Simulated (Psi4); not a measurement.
**B2PLYP/def2-SVP (core potential, density fitting for correlation) run of InI3 (indium triiodide)**

What is the vertical ionisation energy of InI3 (indium triiodide) at B2PLYP/def2-SVP (core potential, density fitting for correlation)? 

Program for the calculation: Psi4 1.11.

1 further run of the same task is left out (set aside as unsound or not needed).

**1. The molecule**

InI3: 4 atoms, total charge 0, spin state singlet. As SMILES, `[I][In]([I])[I]`. The coordinates come from a PBE0-D4/def2-TZVP relaxation.

Bond lengths: I1–In2 2.637 Å, In2–I3 2.637 Å, In2–I4 2.637 Å. Angles: I1–In2–I3 120.0°, I1–In2–I4 120.0°, I3–In2–I4 120.0°.

**2. The energy at B2PLYP/def2-SVP (core potential, density fitting for correlation)**

input.json

```json
{
 "schema_name": "qcschema_input",
 "schema_version": 1,
 "molecule": {
  "schema_name": "qcschema_molecule",
  "schema_version": 2,
  "symbols": ["I", "In", "I", "I"],
  "geometry": [-0.46689463, 0.74732999, 4.90548336, 1.89e-05, -1.89e-05, -9.449e-05, 2.35376727, -4.05527667, -1.69001987, -1.88689154, 3.30798448, -3.2153501],
  "molecular_charge": 0,
  "molecular_multiplicity": 1,
  "fix_symmetry": "c1"
 },
 "driver": "energy",
 "model": {
  "method": "b2plyp",
  "basis": "def2-SVP"
 },
 "keywords": {
  "puream": true,
  "e_convergence": 1e-09,
  "d_convergence": 1e-08,
  "scf_type": "pk",
  "dft_radial_points": 99,
  "dft_spherical_points": 590,
  "num_frozen_docc": 16
 }
}
```

The run is started by

```bash
psi4 --qcschema input.json -n 1 --memory 2200MB
```

stdout:

```text
[...]
    !!!  WARNING: ECP capability is in beta. Please check occupations closely.  !!!
[...]
  Running in c1 symmetry.
[...]
  Nuclear repulsion =  533.202809794521613
[...]
  Multiplicity = 1
[...]
  Nalpha       = 48
  Nbeta        = 48
[...]
    Number of basis functions: 104
[...]
   @RKS iter   1: -1081.81338811791193   -9.58116e+00   6.99235e-03 DIIS/ADIIS
[...]
   @RKS iter  11: -1082.13823167316787   -4.09273e-12   2.42146e-09 DIIS
[...]
    Orbital Energies [Eh]
    ---------------------
    Doubly Occupied:
       1A     -7.222983     2A     -7.222981     3A     -7.222976
       4A     -5.176605     5A     -5.176604     6A     -5.176598
       7A     -5.167374     8A     -5.167372     9A     -5.167369
      10A     -5.166275    11A     -5.166273    12A     -5.166269
      13A     -5.042314    14A     -3.386668    15A     -3.382289
      16A     -3.382288    17A     -2.078667    18A     -2.078665
      19A     -2.078659    20A     -2.075595    21A     -2.075591
      22A     -2.075576    23A     -2.074598    24A     -2.074589
      25A     -2.074585    26A     -2.066175    27A     -2.066169
      28A     -2.066166    29A     -2.066148    30A     -2.066146
      31A     -2.066140    32A     -0.951026    33A     -0.949628
      34A     -0.949626    35A     -0.945655    36A     -0.945655
[...]
  @RKS Final Energy: -1082.13823167316787
   => Energetics <=
    Nuclear Repulsion Energy =            533.2028097945216132
    One-Electron Energy =               -2952.8705809388738999
    Two-Electron Energy =                1377.6950184358061051
    DFT Exchange-Correlation Energy =     -40.1654789646218404
    Empirical Dispersion Energy =           0.0000000000000000
    VV10 Nonlocal Energy =                  0.0000000000000000
    Total Energy =                      -1082.1382316731678657
[...]
 Multipole Moments:
 ------------------------------------------------------------------------------------
     Multipole            Electronic (a.u.)      Nuclear  (a.u.)        Total (a.u.)
 ------------------------------------------------------------------------------------
 L = 1.  Multiply by 2.5417464519 to convert [e a0] to [Debye]
 Dipole X            :          0.0000543           -0.0000317            0.0000226
 Dipole Y            :         -0.0000721            0.0000396           -0.0000325
 Dipole Z            :         -0.0002825            0.0001662           -0.0001162
 Magnitude           :                                                    0.0001228
[...]
```

The result, in JSON:

```text
{
 "driver": "energy",
 "model": {
  "method": "b2plyp",
  "basis": "def2-SVP"
 },
 "success": true,
 "return_result": -1082.2812320355629,
 "properties": {
  "calcinfo_nbasis": 104,
  "calcinfo_nmo": 104,
  "calcinfo_nalpha": 48,
  "calcinfo_nbeta": 48,
  "calcinfo_natom": 4,
  "nuclear_repulsion_energy": 533.2028097945216,
  "return_energy": -1082.2812320355629,
  "scf_one_electron_energy": -2952.870580938874,
  "scf_two_electron_energy": 1377.695018435806,
  "scf_xc_energy": -40.16547896462184,
  "scf_dipole_moment": [2.263904447125098e-05, -3.2502497461284197e-05, -0.00011624792423692298],
  "scf_total_energy": -1082.1382316731679,
  "scf_iterations": 11
 }
}
```

Run time: 13 s. Hardware: 1 thread of AMD EPYC 7R43 (Zen 3), shared host; peak memory 0.86 GiB.

**3. The doublet cation, same level**

i3in.xyz

```xyz
4
I3In
I     -0.247070     0.395470     2.595870
In     0.000010    -0.000010    -0.000050
I      1.245560    -2.145960    -0.894320
I     -0.998500     1.750510    -1.701490
```

run.py

```python
import psi4

psi4.set_memory(2200000000)
psi4.set_num_threads(1)
psi4.core.set_output_file('i3in.out', False)

with open('i3in.xyz') as f:
    atoms = ''.join(f.readlines()[2:])
mol = psi4.geometry('1 2\n' + atoms + 'symmetry c1\nno_reorient\nno_com')

psi4.set_options({
    'basis': 'def2-SVP',
    'reference': 'uks',
    'puream': True,
    'e_convergence': 1e-09,
    'd_convergence': 1e-08,
    'scf_type': 'pk',
    'dft_radial_points': 99,
    'dft_spherical_points': 590,
    'num_frozen_docc': 16,
    'maxiter': 100,
})

e, wfn = psi4.energy('B2PLYP', molecule=mol, return_wfn=True)
print(f'total energy {e:.8f} hartree = {e * 27.211386:.5f} eV')
```

The run is started by

```bash
python run.py
```

i3in.out:

```text
[...]
    !!!  WARNING: ECP capability is in beta. Please check occupations closely.  !!!
[...]
  Running in c1 symmetry.
[...]
  Nuclear repulsion =  533.202809596718794
[...]
  Multiplicity = 2
[...]
  Nalpha       = 48
  Nbeta        = 47
[...]
    Number of basis functions: 104
[...]
   @UKS iter   1: -1081.54314619470074   -9.30464e+00   6.09260e-03 ADIIS/DIIS
[...]
   @UKS iter  44: -1081.78608419938382   -2.80124e-10   5.63574e-09 DIIS
[...]
   @S^2 Observed:                7.595160299E-01
[...]
    Orbital Energies [Eh]
    ---------------------
    Alpha Occupied:
       1A     -7.459515     2A     -7.391495     3A     -7.391346
       4A     -5.414652     5A     -5.406624     6A     -5.398025
       7A     -5.345006     8A     -5.344862     9A     -5.336818
      10A     -5.336656    11A     -5.333643    12A     -5.333504
      13A     -5.211920    14A     -3.555750    15A     -3.553068
      16A     -3.551367    17A     -2.316260    18A     -2.315268
      19A     -2.307423    20A     -2.302027    21A     -2.300804
      22A     -2.247073    23A     -2.246930    24A     -2.244701
      25A     -2.244543    26A     -2.242162    27A     -2.242024
      28A     -2.234426    29A     -2.234275    30A     -2.234271
      31A     -2.234119    32A     -1.124013    33A     -1.119719
      34A     -1.119263    35A     -1.115853    36A     -1.114224
[...]
  @UKS Final Energy: -1081.78608419938382
   => Energetics <=
    Nuclear Repulsion Energy =            533.2028095967187937
    One-Electron Energy =               -2935.2741279070150995
    Two-Electron Energy =                1360.3103881708063909
    DFT Exchange-Correlation Energy =     -40.0251540598940352
    Empirical Dispersion Energy =           0.0000000000000000
    VV10 Nonlocal Energy =                  0.0000000000000000
    Total Energy =                      -1081.7860841993838221
[...]
 Multipole Moments:
 ------------------------------------------------------------------------------------
     Multipole            Electronic (a.u.)      Nuclear  (a.u.)        Total (a.u.)
 ------------------------------------------------------------------------------------
 L = 1.  Multiply by 2.5417464519 to convert [e a0] to [Debye]
 Dipole X            :         -0.1181760           -0.0000756           -0.1182516
 Dipole Y            :          0.1888877            0.0005480            0.1894357
 Dipole Z            :          1.2298000            0.0008504            1.2306504
 Magnitude           :                                                    1.2507477
[...]
```

On the terminal:

```text
total energy -1081.93102535 hartree = -29440.84276 eV
```

Wall time 50 s (1 thread of AMD EPYC 7R43 (Zen 3), shared host); peak memory 0.86 GiB.

**4. Summary of results**

Level: B2PLYP/def2-SVP (core potential, density fitting for correlation), 16 core orbitals frozen.

| quantity | value |
| --- | --- |
| singlet InI3: total energy | -1082.28123 Eh |
| singlet InI3: HOMO energy (SCF part's orbitals) | -8.64 eV |
| singlet InI3: LUMO energy (SCF part's orbitals) | -1.88 eV |
| singlet InI3: HOMO–LUMO gap (SCF part's orbitals) | 6.77 eV |
| doublet cation: total energy | -1081.93103 Eh |
| doublet cation: HOMO energy (SCF part's orbitals) (highest over α and β) | -12.62 eV |
| doublet cation: LUMO energy (SCF part's orbitals) (lowest over α and β) | -10.50 eV |
| doublet cation: ⟨S²⟩ | 0.760 |
| vertical ionisation energy (to the doublet cation) | 9.530 eV |

In words: Removing an electron at fixed nuclei costs 9.53 eV (220 kcal/mol). −ε(HOMO) before ionisation, 8.64 eV, is 0.89 eV below this ionisation energy.
